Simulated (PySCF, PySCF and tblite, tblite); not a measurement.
# F2C=CHCOOEt (F cis to ester) (C₅H₆F₂O₂): conformers and averaged spectra, part 2 of 3

PySCF and tblite. Atoms count from 0.

## 6. Shieldings, conformer 3: PBE0/pcSseg-1

Job settings and geometry (Å):

```
{"job": {"xc": "PBE0", "basis": "pcSseg-1", "kind": "nmr", "pop": false}, "charge": 0, "multiplicity": 1}
C      2.405356    -0.435148    -0.260388
C      1.367144     0.601725     0.121890
O      0.073296     0.068899    -0.176445
C     -0.967151     0.849226     0.098416
O     -0.885533     1.952590     0.573899
C     -2.262195     0.215734    -0.243984
C     -2.414858    -0.991217    -0.766217
F     -1.473143    -1.852754    -1.079609
F     -3.595741    -1.514882    -1.055616
H      2.333996    -0.662358    -1.320302
H      3.398727    -0.054289    -0.042615
H      2.242782    -1.351095     0.300653
H      1.411117     0.840782     1.190285
H      1.501745     1.532807    -0.439826
H     -3.139956     0.807970    -0.041429
```

Log:

```text
coarse grid: 13496 points
cycle   1  E = -543.3196812629  dE =  1.601e+00  |g| = 1.103e+00  |ddm| = 3.511e+00
cycle   2  E = -542.7790514143  dE =  5.406e-01  |g| = 1.996e+00  |ddm| = 2.410e+00
cycle   3  E = -543.5258530957  dE = -7.468e-01  |g| = 3.634e-01  |ddm| = 1.904e+00
cycle   4  E = -543.5487992244  dE = -2.295e-02  |g| = 1.159e-01  |ddm| = 3.184e-01
cycle   5  E = -543.5509251876  dE = -2.126e-03  |g| = 2.910e-02  |ddm| = 7.149e-02
cycle   6  E = -543.5510975015  dE = -1.723e-04  |g| = 7.264e-03  |ddm| = 2.572e-02
cycle   7  E = -543.5511074783  dE = -9.977e-06  |g| = 2.034e-03  |ddm| = 5.659e-03
final grid: 133896 points
cycle   8  E = -543.6371146577  dE = -2.379e-05  |g| = 1.474e-02  |ddm| = 2.622e-02
cycle   9  E = -543.6370545926  dE =  6.007e-05  |g| = 2.347e-02  |ddm| = 2.545e-02
cycle  10  E = -543.6371530249  dE = -9.843e-05  |g| = 3.165e-03  |ddm| = 1.707e-02
cycle  11  E = -543.6371548264  dE = -1.801e-06  |g| = 4.382e-04  |ddm| = 2.127e-03
cycle  12  E = -543.6371548563  dE = -2.995e-08  |g| = 1.669e-04  |ddm| = 3.858e-04
cycle  13  E = -543.6371548621  dE = -5.808e-09  |g| = 3.532e-05  |ddm| = 1.416e-04
cycle  14  E = -543.6371548624  dE = -2.517e-10  |g| = 1.441e-05  |ddm| = 3.891e-05
converged SCF energy = -543.6371548624

GIAO shielding tensors (ppm)
atom      isotropic    diamagn.    paramagn.     s11        s22        s33       span
  0 C      171.020     247.551     -76.531    157.389    170.501    185.171     27.782
  1 C      122.563     245.258    -122.695    100.208    105.932    161.550     61.342
  2 O      123.044     405.408    -282.364    -52.609    188.717    233.024    285.633
  3 C       18.737     249.763    -231.027    -78.031     59.914     74.326    152.357
  4 O     -110.688     403.400    -514.087   -387.857   -232.252    288.046    675.902
  5 C      103.125     256.942    -153.817     53.509    118.125    137.741     84.232
  6 C       10.450     248.669    -238.220    -76.233     50.448     57.133    133.366
  7 F      227.921     477.250    -249.328    149.903    265.023    268.837    118.935
  8 F      237.476     470.076    -232.600    186.445    229.002    296.983    110.538
  9 H       30.169      30.046       0.123     26.347     28.469     35.690      9.343
 10 H       30.517      27.635       2.882     26.268     27.715     37.569     11.301
 11 H       30.170      30.445      -0.275     26.348     28.472     35.690      9.342
 12 H       27.425      31.383      -3.958     22.692     27.697     31.887      9.195
 13 H       27.431      30.928      -3.497     22.700     27.690     31.901      9.201
 14 H       26.769      28.294      -1.525     23.121     27.934     29.253      6.132
```

Run time: 19 s. Hardware: 1 thread of Arm Neoverse V2, shared host; peak memory 0.9 GiB.

Key values: HOMO -8.23 eV, LUMO -1.12 eV; dipole 1.63 D.

## 7. Shieldings, conformer 4: PBE0/pcSseg-1

Job settings and geometry (Å):

```
{"job": {"xc": "PBE0", "basis": "pcSseg-1", "kind": "nmr", "pop": false}, "charge": 0, "multiplicity": 1}
C     -2.638470    -0.226453     1.046148
C     -1.546018     0.414025     0.211944
O     -0.296095    -0.185411     0.565860
C      0.778451     0.270264    -0.080972
O      0.751103     1.131697    -0.919367
C      1.986555    -0.442920     0.391946
C      3.203168    -0.200679    -0.073435
F      3.539821     0.671511    -0.991824
F      4.285169    -0.836629     0.347510
H     -2.444593    -0.068759     2.103501
H     -3.596713     0.215927     0.790708
H     -2.678269    -1.295349     0.855569
H     -1.717605     0.261317    -0.859323
H     -1.482156     1.492505     0.394087
H      1.851237    -1.193056     1.152661
```

Log:

```text
coarse grid: 13496 points
cycle   1  E = -543.3224407117  dE =  1.599e+00  |g| = 1.100e+00  |ddm| = 3.499e+00
cycle   2  E = -542.8649985095  dE =  4.574e-01  |g| = 1.905e+00  |ddm| = 2.126e+00
cycle   3  E = -543.5339046154  dE = -6.689e-01  |g| = 3.074e-01  |ddm| = 1.580e+00
cycle   4  E = -543.5492491860  dE = -1.534e-02  |g| = 1.176e-01  |ddm| = 2.699e-01
cycle   5  E = -543.5516060075  dE = -2.357e-03  |g| = 2.754e-02  |ddm| = 8.366e-02
cycle   6  E = -543.5517670511  dE = -1.610e-04  |g| = 7.136e-03  |ddm| = 2.632e-02
cycle   7  E = -543.5517763501  dE = -9.299e-06  |g| = 2.761e-03  |ddm| = 6.577e-03
final grid: 133896 points
cycle   8  E = -543.6379127096  dE = -2.784e-05  |g| = 1.330e-02  |ddm| = 2.558e-02
cycle   9  E = -543.6378675928  dE =  4.512e-05  |g| = 2.056e-02  |ddm| = 2.189e-02
cycle  10  E = -543.6379451531  dE = -7.756e-05  |g| = 2.387e-03  |ddm| = 1.415e-02
cycle  11  E = -543.6379461705  dE = -1.017e-06  |g| = 4.440e-04  |ddm| = 1.648e-03
cycle  12  E = -543.6379462024  dE = -3.190e-08  |g| = 1.742e-04  |ddm| = 4.279e-04
cycle  13  E = -543.6379462093  dE = -6.851e-09  |g| = 2.756e-05  |ddm| = 1.470e-04
cycle  14  E = -543.6379462094  dE = -1.514e-10  |g| = 8.236e-06  |ddm| = 2.725e-05
converged SCF energy = -543.6379462094

GIAO shielding tensors (ppm)
atom      isotropic    diamagn.    paramagn.     s11        s22        s33       span
  0 C      171.062     246.747     -75.684    157.541    170.154    185.492     27.951
  1 C      122.521     245.612    -123.091    100.279    105.941    161.342     61.063
  2 O      114.369     403.347    -288.978    -52.843    166.684    229.266    282.108
  3 C       18.444     249.394    -230.949    -80.004     62.292     73.045    153.048
  4 O      -89.770     403.557    -493.327   -353.934   -235.045    319.668    673.603
  5 C      104.543     256.925    -152.382     48.988    122.729    141.913     92.925
  6 C       10.927     248.849    -237.922    -78.304     49.761     61.323    139.627
  7 F      230.347     472.760    -242.412    138.746    271.000    281.295    142.549
  8 F      234.750     469.030    -234.279    173.897    223.874    306.481    132.584
  9 H       30.235      29.055       1.180     26.340     28.399     35.965      9.625
 10 H       30.539      27.082       3.457     26.358     27.802     37.458     11.100
 11 H       30.234      29.530       0.704     26.338     28.401     35.962      9.624
 12 H       27.467      31.743      -4.276     22.732     28.074     31.595      8.862
 13 H       27.462      31.207      -3.745     22.728     28.078     31.580      8.852
 14 H       26.701      31.206      -4.505     22.854     26.674     30.575      7.722
```

Run time: 19 s. Hardware: 1 thread of Arm Neoverse V2, shared host; peak memory 0.9 GiB.

In short: HOMO -8.19 eV, LUMO -1.12 eV; dipole 2.55 D.

## 8. Couplings, conformer 1: B3LYP/pcJ-1+6-31G*

Job settings and geometry (Å):

```
{"job": {"xc": "B3LYP", "basis": {"default": "6-31G*", "H": "pcJ-1", "F": "pcJ-1"}, "nuclei": ["H", "F", "P", "Si", "B"], "kind": "j"}, "charge": 0, "multiplicity": 1}
C     -2.302295     0.128494    -0.203237
C     -1.272711    -0.979626    -0.368243
O      0.024826    -0.446401    -0.645689
C      0.754065    -0.053342     0.395895
O      0.415000    -0.138439     1.547835
C      2.067428     0.500494    -0.010792
C      2.481708     0.664631    -1.257436
F      1.829806     0.377014    -2.361662
F      3.664553     1.169439    -1.571287
H     -3.286592    -0.308621    -0.063045
H     -2.059857     0.736002     0.665332
H     -2.316787     0.762017    -1.086760
H     -1.218902    -1.587579     0.540686
H     -1.504594    -1.609893    -1.228575
H      2.719938     0.793799     0.795779
```

Log:

```text
coarse grid: 13496 points
cycle   1  E = -544.0429920313  dE =  1.566e+00  |g| = 1.168e+00  |ddm| = 3.641e+00
cycle   2  E = -543.3046794259  dE =  7.383e-01  |g| = 2.219e+00  |ddm| = 2.764e+00
cycle   3  E = -544.2654357536  dE = -9.608e-01  |g| = 4.527e-01  |ddm| = 2.229e+00
cycle   4  E = -544.3035853252  dE = -3.815e-02  |g| = 1.365e-01  |ddm| = 4.447e-01
cycle   5  E = -544.3066156033  dE = -3.030e-03  |g| = 4.218e-02  |ddm| = 1.084e-01
cycle   6  E = -544.3069991732  dE = -3.836e-04  |g| = 9.108e-03  |ddm| = 3.812e-02
cycle   7  E = -544.3070150050  dE = -1.583e-05  |g| = 3.014e-03  |ddm| = 8.237e-03
cycle   8  E = -544.3070166164  dE = -1.611e-06  |g| = 9.327e-04  |ddm| = 2.556e-03
final grid: 133896 points
cycle   9  E = -544.2670515022  dE = -9.928e-05  |g| = 7.943e-03  |ddm| = 2.381e-02
cycle  10  E = -544.2670379635  dE =  1.354e-05  |g| = 1.176e-02  |ddm| = 1.321e-02
cycle  11  E = -544.2670638138  dE = -2.585e-05  |g| = 1.715e-03  |ddm| = 8.451e-03
cycle  12  E = -544.2670643214  dE = -5.076e-07  |g| = 5.320e-04  |ddm| = 1.531e-03
cycle  13  E = -544.2670643633  dE = -4.190e-08  |g| = 2.490e-04  |ddm| = 5.443e-04
cycle  14  E = -544.2670643750  dE = -1.171e-08  |g| = 5.267e-05  |ddm| = 2.137e-04
cycle  15  E = -544.2670643756  dE = -6.212e-10  |g| = 1.281e-05  |ddm| = 5.227e-05
converged SCF energy = -544.2670643756

Indirect spin-spin couplings (Hz)
  i      j    bonds     total        FC       PSO       DSO        SD
  7 F    8 F    2   -121.617     1.273  -142.782    -0.814    20.706
  7 F    9 H    7     -0.155     0.127     0.342    -0.610    -0.014
  7 F   10 H    7     -0.256    -0.035     0.163    -0.370    -0.014
  7 F   12 H    6      0.688     1.147     0.472    -0.850    -0.080
  7 F   13 H    6      0.351     0.404    -0.173     0.095     0.024
  7 F   14 H    3     19.608    25.432    -3.862    -2.269     0.306
  8 F   12 H    6     -0.232     0.041     0.751    -0.960    -0.063
  8 F   13 H    6     -0.220     0.042     0.608    -0.849    -0.021
  8 F   14 H    3      0.794     4.729    -2.692    -0.062    -1.182
  9 H   10 H    2    -14.899   -14.401     2.090    -2.589         -
  9 H   11 H    2    -14.469   -13.940     2.165    -2.694         -
  9 H   12 H    3      2.000     2.059     0.316    -0.376         -
  9 H   13 H    3      2.394     2.482     0.356    -0.444         -
  9 H   14 H    6     -0.217     0.112     0.717    -1.047         -
 10 H   11 H    2    -12.596   -12.135     1.997    -2.458         -
 10 H   12 H    3      5.337     5.339     0.088    -0.091         -
 10 H   13 H    3     14.056    14.995     1.840    -2.779         -
 10 H   14 H    6     -0.165     0.007     0.303    -0.475         -
 11 H   12 H    3     13.574    14.485     1.823    -2.734         -
 11 H   13 H    3      4.548     4.652     0.330    -0.434         -
 11 H   14 H    6     -0.259     0.020     0.559    -0.838         -
 12 H   13 H    2    -10.847   -10.417     1.664    -2.093         -
 12 H   14 H    5     -0.430    -0.062     0.719    -1.087         -
 13 H   14 H    5     -0.357     0.115     0.975    -1.447         -
```

Run time: 38 s. Hardware: 1 thread of Arm Neoverse V2, shared host; peak memory 0.93 GiB.

In short: HOMO -7.72 eV, LUMO -1.15 eV; dipole 1.22 D.

## 9. Couplings, conformer 2: B3LYP/pcJ-1+6-31G*

Job settings and geometry (Å):

```
{"job": {"xc": "B3LYP", "basis": {"default": "6-31G*", "H": "pcJ-1", "F": "pcJ-1"}, "nuclei": ["H", "F", "P", "Si", "B"], "kind": "j"}, "charge": 0, "multiplicity": 1}
C     -2.255504     0.328676     0.845922
C     -1.707002    -0.286628    -0.433190
O     -0.376111    -0.775615    -0.247998
C      0.616819     0.110030    -0.370296
O      0.472212     1.271423    -0.643498
C      1.911726    -0.567665    -0.130357
C      3.081648     0.050501    -0.195358
F      3.295176     1.314158    -0.470054
F      4.239158    -0.554994     0.018510
H     -3.286202     0.632540     0.688902
H     -2.217636    -0.393080     1.658167
H     -1.669323     1.202259     1.119969
H     -2.288870    -1.160769    -0.731707
H     -1.702951     0.454640    -1.238722
H      1.882447    -1.617488     0.107797
```

Log:

```text
coarse grid: 13496 points
cycle   1  E = -544.0452093078  dE =  1.563e+00  |g| = 1.166e+00  |ddm| = 3.632e+00
cycle   2  E = -543.4203327270  dE =  6.249e-01  |g| = 2.113e+00  |ddm| = 2.528e+00
cycle   3  E = -544.2772553549  dE = -8.569e-01  |g| = 3.883e-01  |ddm| = 1.922e+00
cycle   4  E = -544.3039387645  dE = -2.668e-02  |g| = 1.355e-01  |ddm| = 3.840e-01
cycle   5  E = -544.3071338304  dE = -3.195e-03  |g| = 4.034e-02  |ddm| = 1.187e-01
cycle   6  E = -544.3074942019  dE = -3.604e-04  |g| = 9.702e-03  |ddm| = 3.924e-02
cycle   7  E = -544.3075111392  dE = -1.694e-05  |g| = 4.198e-03  |ddm| = 1.047e-02
cycle   8  E = -544.3075152000  dE = -4.061e-06  |g| = 9.276e-04  |ddm| = 3.730e-03
final grid: 133896 points
cycle   9  E = -544.2678754178  dE = -9.984e-05  |g| = 8.108e-03  |ddm| = 2.342e-02
cycle  10  E = -544.2678618478  dE =  1.357e-05  |g| = 1.183e-02  |ddm| = 1.322e-02
cycle  11  E = -544.2678884281  dE = -2.658e-05  |g| = 1.583e-03  |ddm| = 8.326e-03
cycle  12  E = -544.2678888834  dE = -4.554e-07  |g| = 5.096e-04  |ddm| = 1.484e-03
cycle  13  E = -544.2678889211  dE = -3.767e-08  |g| = 2.616e-04  |ddm| = 5.064e-04
cycle  14  E = -544.2678889340  dE = -1.293e-08  |g| = 4.711e-05  |ddm| = 2.183e-04
cycle  15  E = -544.2678889345  dE = -4.752e-10  |g| = 1.131e-05  |ddm| = 4.651e-05
converged SCF energy = -544.2678889345

Indirect spin-spin couplings (Hz)
  i      j    bonds     total        FC       PSO       DSO        SD
  7 F    8 F    2   -132.758    -4.729  -147.393    -0.882    20.247
  7 F    9 H    7     -0.232     0.027     0.355    -0.587    -0.028
  7 F   10 H    7     -0.200    -0.015     0.308    -0.488    -0.005
  7 F   12 H    6     -0.382     0.038     0.519    -0.862    -0.077
  7 F   14 H    3     18.247    24.241    -4.013    -2.282     0.301
  8 F   12 H    6      0.157     0.303     0.611    -0.724    -0.034
  8 F   14 H    3      1.611     5.645    -2.790    -0.063    -1.181
  9 H   10 H    2    -14.455   -13.921     2.189    -2.723         -
  9 H   11 H    2    -14.945   -14.445     2.100    -2.601         -
  9 H   12 H    3      2.346     2.441     0.384    -0.480         -
  9 H   13 H    3      2.069     2.125     0.317    -0.373         -
  9 H   14 H    6     -0.283     0.007     0.666    -0.956         -
 10 H   11 H    2    -12.609   -12.142     2.024    -2.492         -
 10 H   12 H    3      4.594     4.708     0.373    -0.487         -
 10 H   13 H    3     13.607    14.522     1.846    -2.761         -
 11 H   12 H    3     14.036    14.979     1.866    -2.809         -
 11 H   13 H    3      5.281     5.286     0.102    -0.107         -
 11 H   14 H    6     -0.217    -0.018     0.387    -0.586         -
 12 H   13 H    2    -10.965   -10.531     1.695    -2.128         -
 12 H   14 H    5     -0.162     0.008     0.425    -0.596         -
 13 H   14 H    5     -0.371     0.021     0.836    -1.228         -
```

Run time: 38 s. Hardware: 1 thread of Arm Neoverse V2, shared host; peak memory 0.93 GiB.

Key values: HOMO -7.66 eV, LUMO -1.15 eV; dipole 2.41 D.

(Continued in part 3 of 3.)
